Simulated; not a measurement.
**C4H5N ((Z)-2-Butenenitrile) at PBE-QIDH/6-31G(d) (spherical functions)**

Aim: the electronic atomisation energy of C4H5N ((Z)-2-Butenenitrile) at PBE-QIDH/6-31G* (spherical functions), from 4 runs. 

The calculation is run with an electronic-structure code.

39 further runs of the same task are left out: 39 set aside as unsound or not needed. Runs told in other sessions of the task aren't counted.

## (1) The molecule

C4H5N has 10 atoms, charge 0, and is taken as a singlet. SMILES: `C/C=C\C#N`. The shape is that of a PBE0-D4/def2-TZVP optimisation.

Bond lengths: C1–C2 1.482 Å, C2–C3 1.335 Å, C3–C4 1.422 Å, C4–N5 1.153 Å, C1–H6 1.090 Å, C1–H7 1.094 Å, C1–H8 1.094 Å, C2–H9 1.087 Å, C3–H10 1.084 Å. Some angles: C1–C2–C3 125.9°, C2–C3–C4 122.8°, C3–C4–N5 179.4°, C1–C2–H9 117.0°, C3–C2–H9 117.1°, C2–C1–H6 112.1°, C2–C1–H7 110.3°, C2–C1–H8 110.3°, C2–C3–H10 121.1°, C4–C3–H10 116.1°.

## (2) A single-point energy at PBE-QIDH/6-31G(d) (spherical functions)

Contents of in.yaml:

```yaml
basis:
  gaussian:
    orbitals: 6-31G_st_-spherical.json
crystal:
  periodic: [false, false, false]
  atoms:
    - symbol: C
      position_ang: [-0.874350, -0.903410, 0.329390]
    - symbol: C
      position_ang: [0.499540, -0.370780, 0.490720]
    - symbol: C
      position_ang: [1.000340, 0.703190, -0.123930]
    - symbol: C
      position_ang: [0.245920, 1.488860, -1.037750]
    - symbol: "N"
      position_ang: [-0.355550, 2.133460, -1.780250]
    - symbol: H
      position_ang: [-1.464900, -0.309790, -0.368830]
    - symbol: H
      position_ang: [-0.841030, -1.937140, -0.028320]
    - symbol: H
      position_ang: [-1.388710, -0.925420, 1.295110]
    - symbol: H
      position_ang: [1.158350, -0.903380, 1.171210]
    - symbol: H
      position_ang: [2.020400, 1.024390, 0.052650]
accuracy: high
hamiltonian:
  xc: {name: PBE-QIDH}
correlation:
  frozen_orbitals: {C: 1, H: 0, "N": 1}
output: {orbitals: {seedname: orbitals}}
```

The basis set 6-31G* is read from a file made from the Basis Set Exchange's data (not shown).

The run is started by

```console
$ dft run in.yaml --threads 1 --pin off --max-ram 3480MiB --events-out events.jsonl --progress --plain --runs-dir runs
```

The log of the run:

```text
Warning: RAYON_NUM_THREADS=1 ignored (pool sized by the plan → 1); use --threads N
Functional definition: PBE-QIDH
  name "PBE-QIDH"
  parameter a = 3^(-1/3)
  parameter c = 1/3
  exchange = (1 - a)*pbe_x + a*exact_x
  correlation = (1 - c)*pbe_c + c*(mp2_os + mp2_ss)
1922 factors; integrals over basis functions are off by at most 3.0e-9 eV
mean field evaluation 1: about -5698.9205 eV, gradient 3.5e1 eV
mean field evaluation 2: about -5698.9163 eV, gradient 3.5e1 eV
mean field evaluation 4: about -5701.9450 eV, gradient 6.8e0 eV
mean field evaluation 8: about -5702.0595 eV, gradient 9.1e-2 eV
mean field evaluation 16: about -5702.0595 eV, gradient 3.0e-5 eV
mean field -5702.05954224 eV, -209.5468231825 hartree, gradient 2.4e-8 eV, S^2 0.000000; 0 other end points of the search recorded, 0 dependent functions left out
5 core orbitals not correlated: weight in the atoms' cores, before any rotation towards them, 1.000 or more for the frozen orbitals, at most 0.000 for the correlated occupied ones
reference -5702.05954291 eV, -209.5468232071 hartree; 13, 13 occupied and 62, 62 virtual orbitals, 1922 factors
second order -20.34346008 eV of doubles, -0.00000000 eV of singles
Total energy: -5708.84069627 eV, -209.7960259966 hartree
```

Wall time 9 s (1 thread of Arm Neoverse V1, shared host); peak memory 0.25 GiB.

## (3) The C atom, same level

Contents of job.yaml:

```yaml
basis:
  gaussian:
    orbitals: 6-31G_st_-spherical.json
crystal:
  periodic: [false, false, false]
  atoms:
    - {symbol: C, position_ang: [0.000000, 0.000000, 0.000000]}
magnetization:
  spin_polarized: true
  initial_magnetization: 2
hamiltonian:
  xc: {name: PBE-QIDH}
correlation:
  frozen_orbitals: {C: 1}
accuracy: high
```

The basis set 6-31G* is read from a file made from the Basis Set Exchange's data (not shown).

Run the same way, it converges to -37.78314 Eh (log not shown).

## (4) The H atom, same level

Contents of run.yaml:

```yaml
crystal:
  periodic: [false, false, false]
  atoms:
    - symbol: H
      position_ang: [0.000000, 0.000000, 0.000000]
basis:
  gaussian:
    orbitals: "6-31G*"
magnetization:
  spin_polarized: true
  initial_magnetization: 1
hamiltonian:
  xc: {name: PBE-QIDH}
correlation:
  frozen_orbitals: {H: 0}
accuracy: high
```

Run the same way, it converges to -0.50012 Eh (log not shown).

## (5) The N atom, same level

Contents of input.yaml:

```yaml
crystal:
  periodic: [false, false, false]
  atoms:
    - symbol: N
      position_ang: [0.000000, 0.000000, 0.000000]
basis:
  gaussian:
    orbitals: 6-31G_st_-spherical.json
magnetization:
  spin_polarized: true
  initial_magnetization: 3
hamiltonian:
  xc: {name: PBE-QIDH}
correlation:
  frozen_orbitals: {"N": 1}
accuracy: high
```

The basis set 6-31G* is read from a file made from the Basis Set Exchange's data (not shown).

Run the same way, it converges to -54.51444 Eh (log not shown).

## (6) Outcome

Level: PBE-QIDH/6-31G* (spherical functions), 5 core orbitals frozen.

| quantity | value |
| --- | --- |
| molecule: total energy | -209.79603 Eh |
| molecule: HOMO energy (SCF part's orbitals) | -9.49 eV |
| molecule: LUMO energy (SCF part's orbitals) | 1.04 eV |
| molecule: HOMO–LUMO gap (SCF part's orbitals) | 10.52 eV |
| C atom: total energy | -37.78314 Eh |
| C atom: ⟨S²⟩ | 2.003 |
| H atom: total energy | -0.50012 Eh |
| H atom: ⟨S²⟩ | 0.750 |
| N atom: total energy | -54.51444 Eh |
| N atom: ⟨S²⟩ | 3.753 |
| electronic atomisation energy | 44.856 eV |

Taking the molecule apart into free atoms costs 44.86 eV (4328 kJ/mol), before zero-point energy and without spin-orbit coupling.
